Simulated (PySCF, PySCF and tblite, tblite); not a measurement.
**3-aminobenzaldehyde (C₇H₇NO): a path driven as rotation about a bond, and NMR exchange**

Aim: the barrier and rate of rotation about a bond in 3-aminobenzaldehyde (C₇H₇NO) (`Nc1cccc(C=O)c1`), and what it does to NMR lines.

Programs: PySCF 2.14.0 with density-fitted response routines of our own, and tblite 0.8.0. All values are computed, except where a source is named. Atoms count from 0 throughout.

## 1. The starting structure

16 atoms, charge 0, multiplicity 1; geometry from: force field or distance geometry start.

Bonds of the start (Å): C1–C2 1.40, C1–C8 1.39, C2–C3 1.41, C2–H11 1.08, C3–C4 1.40, C3–H12 1.09, C4–C5 1.40, C4–H13 1.08, C5–C6 1.47, C5–C8 1.41, C6–H14 1.11, C6–O7 1.22, C8–H15 1.08, N0–C1 1.41, N0–H10 1.00, N0–H9 1.02.

## 2. GFN2-xTB relaxation, start minimum

Job settings and geometry (Å):

```
{"job": {"xc": "GFN2-xTB", "basis": "xTB", "kind": "relax"}, "charge": 0, "multiplicity": 1}
N      2.261800    -1.193800    -0.673900
C      1.178900    -0.410400    -0.223000
C      1.386300     0.931500     0.100000
C      0.297900     1.763300     0.431900
C     -0.997500     1.239800     0.445900
C     -1.206700    -0.091100     0.071200
C     -2.575900    -0.624100     0.039300
O     -2.811900    -1.788000    -0.240700
C     -0.115700    -0.912600    -0.269500
H      2.097700    -2.193500    -0.587600
H      3.155800    -0.909100    -0.314500
H      2.373400     1.358400     0.073200
H      0.467600     2.799600     0.705400
H     -1.824900     1.886500     0.700700
H     -3.388500     0.086500     0.300600
H     -0.306000    -1.934100    -0.570300
```

Launch:

```console
$ OMP_NUM_THREADS=1 python ens_run.py task.json out
```

The driver reads the study from task.json and runs its stages one after another.

Output:

```text
step      E/eV     max force
  0    -694.08124    1.353
  1    -694.12348    1.276
  2    -694.14689    0.465
  3    -694.15913    0.318
  4    -694.16604    0.197
  5    -694.16865    0.109
  6    -694.17044    0.124
  7    -694.17203    0.104
  8    -694.17268    0.057
  9    -694.17295    0.036
 10    -694.17315    0.057
 11    -694.17339    0.061
 12    -694.17362    0.042
 13    -694.17380    0.031
 14    -694.17392    0.027
 15    -694.17404    0.036
 16    -694.17416    0.034
 17    -694.17429    0.037
 18    -694.17442    0.036
 19    -694.17457    0.035
 20    -694.17472    0.033
 21    -694.17483    0.025
 22    -694.17490    0.024
 23    -694.17497    0.020
 24    -694.17504    0.027
 25    -694.17510    0.021
 26    -694.17513    0.011
 27    -694.17514    0.006
 28    -694.17514    0.007
 29    -694.17515    0.008
 30    -694.17516    0.007
 31    -694.17516    0.005
 32    -694.17517    0.005
 33    -694.17517    0.003
 34    -694.17517    0.003
```

The energy fell by 0.094 eV, and the atoms moved 0.04 Å (root mean square).

## 3. Relaxed scan, rotation

Job settings and geometry (Å):

```
{"job": {"xc": "GFN2-xTB", "basis": "xTB", "coordinate": [["t", [4, 5, 6, 7], 0.25], ["t", [4, 5, 6, 14], 0.25], ["t", [8, 5, 6, 7], 0.25], ["t", [8, 5, 6, 14], 0.25]], "kind": "drive"}, "charge": 0, "multiplicity": 1}
N      2.238984    -1.186066    -0.626949
C      1.178922    -0.401907    -0.241506
C      1.371979     0.938066     0.111245
C      0.297799     1.747048     0.431808
C     -0.990542     1.246025     0.412243
C     -1.200921    -0.088642     0.064005
C     -2.556620    -0.643898     0.041212
O     -2.845487    -1.782021    -0.232783
C     -0.120348    -0.903309    -0.259563
H      2.092098    -2.181428    -0.634195
H      3.159562    -0.885754    -0.353926
H      2.375931     1.337897     0.128570
H      0.472138     2.778284     0.701279
H     -1.830355     1.875592     0.664682
H     -3.342294     0.092036     0.309001
H     -0.308445    -1.932980    -0.526535
```

Output:

```text
point  coordinate     E/eV
  0    -74.800     -694.16008
  1    -59.900     -694.12005
  2    -45.100     -694.05924
  3    -30.100     -693.99165
  4    -14.800     -693.94149
  5      0.500     -693.92041
  6     15.800     -693.93852
  7     31.000     -693.98606
  8     46.100     -694.04978
  9     60.900     -694.10549
 10     75.800     -694.14586
 11     90.400     -694.15587
```

The highest point is number 5, 5.5 kcal/mol above the first.

## 4. Nudged elastic band, leg 1

Changed since step 3:

```diff
@@ -1,2 +1,2 @@
-{"job": {"xc": "GFN2-xTB", "basis": "xTB", "coordinate": [["t", [4, 5, 6, 7], 0.25], ["t", [4, 5, 6, 14], 0.25], ["t", [8, 5, 6, 7], 0.25], ["t", [8, 5, 6, 14], 0.25]], "kind": "drive"}, "charge": 0, "multiplicity": 1}
+{"job": {"xc": "GFN2-xTB", "basis": "xTB", "kind": "neb"}, "charge": 0, "multiplicity": 1}
 N      2.238984    -1.186066    -0.626949
```

Output:

```text
image   E - E0 / eV
  0       0.0000
  1       0.0555
  2       0.1929
  3       0.2545
  4       0.1698
  5       0.0537
  6       0.0166
```

The highest point is number 3, 5.9 kcal/mol above the first.

## 5. Saddle search, leg 1

Job settings and geometry (Å):

```
{"job": {"xc": "GFN2-xTB", "basis": "xTB", "kind": "saddle"}, "charge": 0, "multiplicity": 1}
N      2.229824    -1.136325    -0.749448
C      1.174159    -0.373352    -0.297926
C      1.379353     0.932216     0.153871
C      0.312038     1.706880     0.560939
C     -0.976803     1.202479     0.540572
C     -1.193871    -0.090524     0.079190
C     -2.569488    -0.647294     0.035463
O     -3.134754    -1.193656     0.939883
C     -0.130261    -0.868507    -0.347694
H      2.077695    -2.131746    -0.788907
H      3.146982    -0.863516    -0.432956
H      2.384524     1.329555     0.184958
H      0.484972     2.715097     0.904404
H     -1.807965     1.800847     0.877019
H     -3.069974    -0.510201    -0.948543
H     -0.306431    -1.871951    -0.710824
```

Output:

```text
step      E/eV     max force
  0    -693.92065   0.0537
  1    -693.92168   0.0356
  2    -693.92170   0.0062
  3    -693.92170   0.0010
lowest wavenumbers (cm-1): -141.1 131.1 180.9 208.3 333.5 370.5
```

Point group C1; 1 imaginary mode, 141i cm⁻¹, carried by O7, H14, C6. Steps downhill from it reached both ends.

## 6. Shieldings, start: PBE0/pcSseg-1

Job settings and geometry (Å):

```
{"job": {"kind": "nmr", "xc": "PBE0", "basis": "pcSseg-1", "pop": false}, "charge": 0, "multiplicity": 1}
N      2.238984    -1.186066    -0.626949
C      1.178922    -0.401907    -0.241506
C      1.371979     0.938066     0.111245
C      0.297799     1.747048     0.431808
C     -0.990542     1.246025     0.412243
C     -1.200921    -0.088642     0.064005
C     -2.556620    -0.643898     0.041212
O     -2.845487    -1.782021    -0.232783
C     -0.120348    -0.903309    -0.259563
H      2.092098    -2.181428    -0.634195
H      3.159562    -0.885754    -0.353926
H      2.375931     1.337897     0.128570
H      0.472138     2.778284     0.701279
H     -1.830355     1.875592     0.664682
H     -3.342294     0.092036     0.309001
H     -0.308445    -1.932980    -0.526535
```

Output:

```text
coarse grid: 14096 points
cycle   1  E = -400.2302005566  dE =  1.757e+00  |g| = 7.942e-01  |ddm| = 4.062e+00
cycle   2  E = -399.8711228748  dE =  3.591e-01  |g| = 1.574e+00  |ddm| = 3.281e+00
cycle   3  E = -400.3542022958  dE = -4.831e-01  |g| = 1.916e-01  |ddm| = 2.565e+00
cycle   4  E = -400.3621725911  dE = -7.970e-03  |g| = 6.955e-02  |ddm| = 2.872e-01
cycle   5  E = -400.3631424761  dE = -9.699e-04  |g| = 2.889e-02  |ddm| = 9.725e-02
cycle   6  E = -400.3633466387  dE = -2.042e-04  |g| = 7.253e-03  |ddm| = 3.278e-02
cycle   7  E = -400.3633602475  dE = -1.361e-05  |g| = 2.058e-03  |ddm| = 9.491e-03
cycle   8  E = -400.3633612036  dE = -9.561e-07  |g| = 5.288e-04  |ddm| = 3.409e-03
final grid: 138264 points
cycle   9  E = -400.4233282620  dE = -2.452e-05  |g| = 1.192e-02  |ddm| = 4.707e-02
cycle  10  E = -400.4232652938  dE =  6.297e-05  |g| = 2.173e-02  |ddm| = 3.472e-02
cycle  11  E = -400.4233565390  dE = -9.125e-05  |g| = 2.954e-03  |ddm| = 2.527e-02
cycle  12  E = -400.4233582798  dE = -1.741e-06  |g| = 3.515e-04  |ddm| = 3.107e-03
cycle  13  E = -400.4233583015  dE = -2.165e-08  |g| = 2.034e-04  |ddm| = 6.049e-04
cycle  14  E = -400.4233583124  dE = -1.088e-08  |g| = 4.929e-05  |ddm| = 2.517e-04
cycle  15  E = -400.4233583129  dE = -5.659e-10  |g| = 1.352e-05  |ddm| = 5.415e-05
converged SCF energy = -400.4233583129

GIAO shielding tensors (ppm)
atom      isotropic    diamagn.    paramagn.     s11        s22        s33       span
  0 N      190.580     316.784    -126.204    156.183    162.154    253.402     97.220
  1 C       34.506     254.500    -219.994    -54.624      5.345    152.798    207.423
  2 C       64.145     253.777    -189.632    -24.895     55.115    162.214    187.110
  3 C       51.702     253.466    -201.764    -58.464     37.599    175.971    234.435
  4 C       58.976     251.876    -192.900    -35.609     36.420    176.118    211.727
  5 C       44.745     262.216    -217.470    -45.556     15.013    164.779    210.335
  6 C       -9.551     240.945    -250.496    -95.940    -15.655     82.942    178.882
  7 O     -323.331     400.154    -723.485   -942.708   -406.640    379.355   1322.063
  8 C       71.437     252.685    -181.248    -11.206     51.813    173.702    184.908
  9 H       27.980      31.914      -3.934     20.877     27.010     36.054     15.177
 10 H       28.130      30.991      -2.862     21.203     26.997     36.189     14.986
 11 H       24.787      31.708      -6.920     21.223     24.461     28.678      7.455
 12 H       24.105      30.074      -5.969     21.022     24.530     26.764      5.741
 13 H       24.597      32.374      -7.777     22.311     25.044     26.436      4.125
 14 H       21.627      26.991      -5.364     19.060     21.727     24.094      5.034
 15 H       24.156      33.962      -9.806     19.638     24.277     28.555      8.917
```

Run time: 58 s. Hardware: 1 thread of AMD EPYC, shared host; peak memory 0.85 GiB.

This run: HOMO -6.30 eV, LUMO -1.70 eV; dipole 3.93 D.

## 7. Shieldings, saddle of leg 1: PBE0/pcSseg-1

Job settings and geometry (Å):

```
{"job": {"kind": "nmr", "xc": "PBE0", "basis": "pcSseg-1", "pop": false}, "charge": 0, "multiplicity": 1}
N      2.226718    -1.133120    -0.754381
C      1.175378    -0.376967    -0.287946
C      1.379859     0.929640     0.160230
C      0.312047     1.705449     0.562887
C     -0.978784     1.204877     0.529922
C     -1.192862    -0.094082     0.083533
C     -2.572326    -0.643196     0.031318
O     -3.134704    -1.218287     0.919880
C     -0.126152    -0.879261    -0.322183
H      2.081407    -2.127965    -0.805457
H      3.148800    -0.853468    -0.462864
H      2.384274     1.326611     0.189755
H      0.485341     2.712569     0.911880
H     -1.812519     1.809332     0.851789
H     -3.077269    -0.471780    -0.945661
H     -0.299209    -1.890352    -0.662701
```

Output:

```text
coarse grid: 14096 points
cycle   1  E = -400.2085317859  dE =  1.771e+00  |g| = 8.085e-01  |ddm| = 4.045e+00
cycle   2  E = -399.8452509264  dE =  3.633e-01  |g| = 1.598e+00  |ddm| = 2.260e+00
cycle   3  E = -400.3389319059  dE = -4.937e-01  |g| = 1.864e-01  |ddm| = 1.690e+00
cycle   4  E = -400.3464321773  dE = -7.500e-03  |g| = 6.785e-02  |ddm| = 2.518e-01
cycle   5  E = -400.3473191049  dE = -8.869e-04  |g| = 2.866e-02  |ddm| = 8.478e-02
cycle   6  E = -400.3475217698  dE = -2.027e-04  |g| = 6.754e-03  |ddm| = 3.119e-02
cycle   7  E = -400.3475329847  dE = -1.121e-05  |g| = 1.819e-03  |ddm| = 8.067e-03
cycle   8  E = -400.3475336556  dE = -6.708e-07  |g| = 6.779e-04  |ddm| = 2.387e-03
final grid: 138264 points
cycle   9  E = -400.4075957527  dE = -2.184e-05  |g| = 1.223e-02  |ddm| = 4.336e-02
cycle  10  E = -400.4075338305  dE =  6.192e-05  |g| = 2.196e-02  |ddm| = 2.786e-02
cycle  11  E = -400.4076250591  dE = -9.123e-05  |g| = 3.008e-03  |ddm| = 1.829e-02
cycle  12  E = -400.4076269476  dE = -1.888e-06  |g| = 3.546e-04  |ddm| = 2.633e-03
cycle  13  E = -400.4076269714  dE = -2.380e-08  |g| = 1.949e-04  |ddm| = 5.971e-04
cycle  14  E = -400.4076269816  dE = -1.024e-08  |g| = 4.085e-05  |ddm| = 2.314e-04
cycle  15  E = -400.4076269820  dE = -3.812e-10  |g| = 1.265e-05  |ddm| = 4.720e-05
converged SCF energy = -400.4076269820

GIAO shielding tensors (ppm)
atom      isotropic    diamagn.    paramagn.     s11        s22        s33       span
  0 N      189.608     316.684    -127.075    154.086    161.525    253.214     99.128
  1 C       34.874     254.063    -219.189    -55.131      4.136    155.617    210.748
  2 C       70.247     253.616    -183.369    -17.374     62.636    165.481    182.854
  3 C       51.347     253.731    -202.384    -58.625     34.891    177.773    236.398
  4 C       71.899     250.384    -178.485    -24.133     57.141    182.690    206.822
  5 C       35.326     264.459    -229.133    -55.059     11.147    149.890    204.949
  6 C      -20.098     245.136    -265.234   -114.607    -41.447     95.758    210.365
  7 O     -399.292     395.943    -795.235  -1092.904   -471.732    366.759   1459.664
  8 C       77.180     252.015    -174.835     -4.200     66.066    169.675    173.875
  9 H       28.156      31.739      -3.583     21.327     27.171     35.970     14.643
 10 H       28.155      30.906      -2.751     21.402     26.942     36.122     14.720
 11 H       24.981      31.739      -6.758     21.466     25.015     28.461      6.995
 12 H       24.232      30.126      -5.894     21.309     24.789     26.597      5.288
 13 H       25.138      31.434      -6.296     22.370     25.696     27.348      4.978
 14 H       20.524      26.075      -5.551     17.323     20.224     24.024      6.701
 15 H       25.309      33.314      -8.005     21.978     24.805     29.145      7.168
```

Run time: 52 s. Hardware: 1 thread of AMD EPYC, shared host; peak memory 0.86 GiB.

Key values: HOMO -6.21 eV, LUMO -0.79 eV; dipole 3.59 D.

## 8. Shieldings, end: PBE0/pcSseg-1

Job settings and geometry (Å):

```
{"job": {"kind": "nmr", "xc": "PBE0", "basis": "pcSseg-1", "pop": false}, "charge": 0, "multiplicity": 1}
N      2.207130    -1.063194    -0.888478
C      1.162708    -0.352488    -0.343411
C      1.376613     0.912824     0.213152
C      0.319758     1.660611     0.697723
C     -0.970056     1.168202     0.642952
C     -1.202043    -0.092959     0.091543
C     -2.566182    -0.625036     0.031253
O     -3.556338    -0.069079     0.435049
C     -0.139040    -0.845993    -0.397245
H      2.062060    -2.048363    -1.033888
H      3.135773    -0.805710    -0.598659
H      2.383690     1.302359     0.258479
H      0.508762     2.634796     1.123553
H     -1.807932     1.734402     1.017968
H     -2.631568    -1.629987    -0.436056
H     -0.322783    -1.822474    -0.824202
```

Output:

```text
coarse grid: 14096 points
cycle   1  E = -400.2261741531  dE =  1.758e+00  |g| = 7.988e-01  |ddm| = 4.064e+00
cycle   2  E = -399.8412316638  dE =  3.849e-01  |g| = 1.609e+00  |ddm| = 3.288e+00
cycle   3  E = -400.3532315869  dE = -5.120e-01  |g| = 1.902e-01  |ddm| = 2.606e+00
cycle   4  E = -400.3611530681  dE = -7.921e-03  |g| = 6.549e-02  |ddm| = 2.831e-01
cycle   5  E = -400.3620563927  dE = -9.033e-04  |g| = 2.052e-02  |ddm| = 9.050e-02
cycle   6  E = -400.3621477297  dE = -9.134e-05  |g| = 7.300e-03  |ddm| = 2.266e-02
cycle   7  E = -400.3621610551  dE = -1.333e-05  |g| = 2.200e-03  |ddm| = 8.972e-03
cycle   8  E = -400.3621622426  dE = -1.187e-06  |g| = 5.743e-04  |ddm| = 3.581e-03
final grid: 138264 points
cycle   9  E = -400.4223217761  dE = -2.163e-05  |g| = 1.243e-02  |ddm| = 4.974e-02
cycle  10  E = -400.4222500000  dE =  7.178e-05  |g| = 2.307e-02  |ddm| = 3.568e-02
cycle  11  E = -400.4223523407  dE = -1.023e-04  |g| = 2.929e-03  |ddm| = 2.581e-02
cycle  12  E = -400.4223540796  dE = -1.739e-06  |g| = 3.397e-04  |ddm| = 3.001e-03
cycle  13  E = -400.4223541005  dE = -2.089e-08  |g| = 1.848e-04  |ddm| = 5.419e-04
cycle  14  E = -400.4223541093  dE = -8.811e-09  |g| = 5.015e-05  |ddm| = 2.432e-04
cycle  15  E = -400.4223541099  dE = -6.044e-10  |g| = 1.509e-05  |ddm| = 5.794e-05
converged SCF energy = -400.4223541099

GIAO shielding tensors (ppm)
atom      isotropic    diamagn.    paramagn.     s11        s22        s33       span
  0 N      191.180     316.506    -125.326    157.716    161.595    254.228     96.512
  1 C       34.464     253.571    -219.107    -55.690      6.250    152.831    208.521
  2 C       64.550     253.723    -189.173    -24.584     56.245    161.988    186.572
  3 C       51.182     254.214    -203.033    -58.533     35.995    176.084    234.617
  4 C       64.835     250.286    -185.451    -34.144     41.029    187.621    221.765
  5 C       44.905     261.273    -216.367    -45.330     15.245    164.800    210.130
  6 C       -9.237     243.113    -252.350    -96.776    -12.497     81.562    178.339
  7 O     -329.634     396.557    -726.191   -952.519   -411.846    375.465   1327.984
  8 C       64.744     253.368    -188.625    -13.355     44.813    162.773    176.128
  9 H       28.100      31.670      -3.570     21.172     27.072     36.057     14.884
 10 H       28.106      30.846      -2.740     21.195     26.978     36.145     14.950
 11 H       24.784      31.711      -6.927     21.193     24.465     28.694      7.501
 12 H       24.098      30.320      -6.222     20.802     24.628     26.863      6.061
 13 H       23.927      32.360      -8.434     20.024     24.964     26.792      6.769
 14 H       21.648      27.641      -5.993     18.995     21.769     24.179      5.184
 15 H       24.810      33.792      -8.982     21.958     24.204     28.268      6.310
```

Run time: 53 s. Hardware: 1 thread of AMD EPYC, shared host; peak memory 0.86 GiB.

Key values: HOMO -6.29 eV, LUMO -1.68 eV; dipole 5.04 D.

## 9. Kinetics and line shapes

Job settings and geometry (Å):

```
{"job": {"smiles": "Nc1cccc(C=O)c1", "charge": 0, "mult": 1, "motion": "rotation", "what": "aryl carbonyl or vinyl", "atoms": [5, 6], "drives": [{"terms": [["t", [4, 5, 6, 7], 0.25], ["t", [4, 5, 6, 14], 0.25], ["t", [8, 5, 6, 7], 0.25], ["t", [8, 5, 6, 14], 0.25]], "by": 180, "n": 12}], "study": "path", "level": {"kind": "nmr", "xc": "PBE0", "basis": "pcSseg-1"}, "fields": [80, 600, 800], "first": 2, "seed": 875, "kind": "path"}, "charge": 0, "multiplicity": 1}
N      2.238984    -1.186066    -0.626949
C      1.178922    -0.401907    -0.241506
C      1.371979     0.938066     0.111245
C      0.297799     1.747048     0.431808
C     -0.990542     1.246025     0.412243
C     -1.200921    -0.088642     0.064005
C     -2.556620    -0.643898     0.041212
O     -2.845487    -1.782021    -0.232783
C     -0.120348    -0.903309    -0.259563
H      2.092098    -2.181428    -0.634195
H      3.159562    -0.885754    -0.353926
H      2.375931     1.337897     0.128570
H      0.472138     2.778284     0.701279
H     -1.830355     1.875592     0.664682
H     -3.342294     0.092036     0.309001
H     -0.308445    -1.932980    -0.526535
```

Output:

```text
stationary points (kcal/mol above the start)
  n  kind          group   xTB      DFT    lowest mode
  0  minimum      C1       0.00     0.00      99.7
  1  saddle       C1       5.84     9.89    -141.1
  2  minimum      C1       0.38     0.63      91.0

GFN2-xTB energies: T/K, barrier G, reaction G (kcal/mol), k forward, k back (1/s)
 150.00     5.53     0.38   2.74e+04   9.73e+04
 200.00     5.59     0.38   3.24e+06   8.51e+06
 250.00     5.67     0.39   5.79e+07   1.27e+08
 298.15     5.75     0.40   3.77e+08   7.38e+08
 350.00     5.86     0.41    1.6e+09   2.88e+09
 400.00     5.97     0.42   4.56e+09   7.69e+09
 500.00     6.22     0.43   1.99e+10   3.08e+10

PBE0/pcSseg-1 + D3(BJ) energies: T/K, barrier G, reaction G (kcal/mol), k forward, k back (1/s)
 150.00     9.57     0.63     0.0351      0.287
 200.00     9.64     0.63        123        606
 250.00     9.71     0.64   1.68e+04   6.11e+04
 298.15     9.80     0.65   4.08e+05   1.22e+06
 350.00     9.90     0.66   4.78e+06   1.23e+07
 400.00    10.01     0.66   2.81e+07   6.49e+07
 500.00    10.27     0.68   3.39e+08   6.75e+08
```

Barriers by level (kcal/mol; entropies in cal/(mol K)). Zero-point and thermal terms come from xTB in every row. ΔG‡ leaves symmetry out; the rate counts one path; effective ΔG‡, where given, is the barrier that would give that rate by Eyring's equation alone:

```csv
level,ΔE‡,with zero-point,ΔH‡,ΔS‡,ΔG‡ (298 K),ΔE of reaction,k at 298 K (1/s),effective ΔG‡
GFN2-xTB,5.85,5.44,5.09,-2.2,5.75,0.38,3.8e+08,5.75
PBE0/pcSseg-1 + D3(BJ),9.89,9.49,9.14,-2.2,9.80,0.63,4.1e+05,9.80
```

Sites that the driver pairs across this motion, and where their lines would merge (no couplings; faster rotations or exchange between molecules can average them sooner):

```csv
nucleus,sites: shielding (ppm),proton frequency (MHz),spread (Hz),coalescence (K),lines at 298 K
$^{13}$C,C8: 71.4; C8 (end): 64.7,800,1347,214,–
$^{13}$C,C4: 59.0; C4 (end): 64.8,800,1179,213,–
$^{17}$O,O7: -323.3; O7 (end): -329.6,800,684,208,–
$^{1}$H,H13: 24.60; H13 (end): 23.93,800,536,206,–
$^{1}$H,H15: 24.16; H15 (end): 24.81,800,523,205,–
$^{13}$C,C3: 51.7; C3 (end): 51.2,800,105,192,–
$^{1}$H,H9: 27.98; H9 (end): 28.10,800,96,191,–
$^{13}$C,C2: 64.1; C2 (end): 64.5,800,81,190,–
```

Rows that set an atom against itself at the end compare its shielding in the two forms.

Lines of quadrupolar nuclei are broad, so their coalescence could hardly be seen.

[end of part 1 of 2]
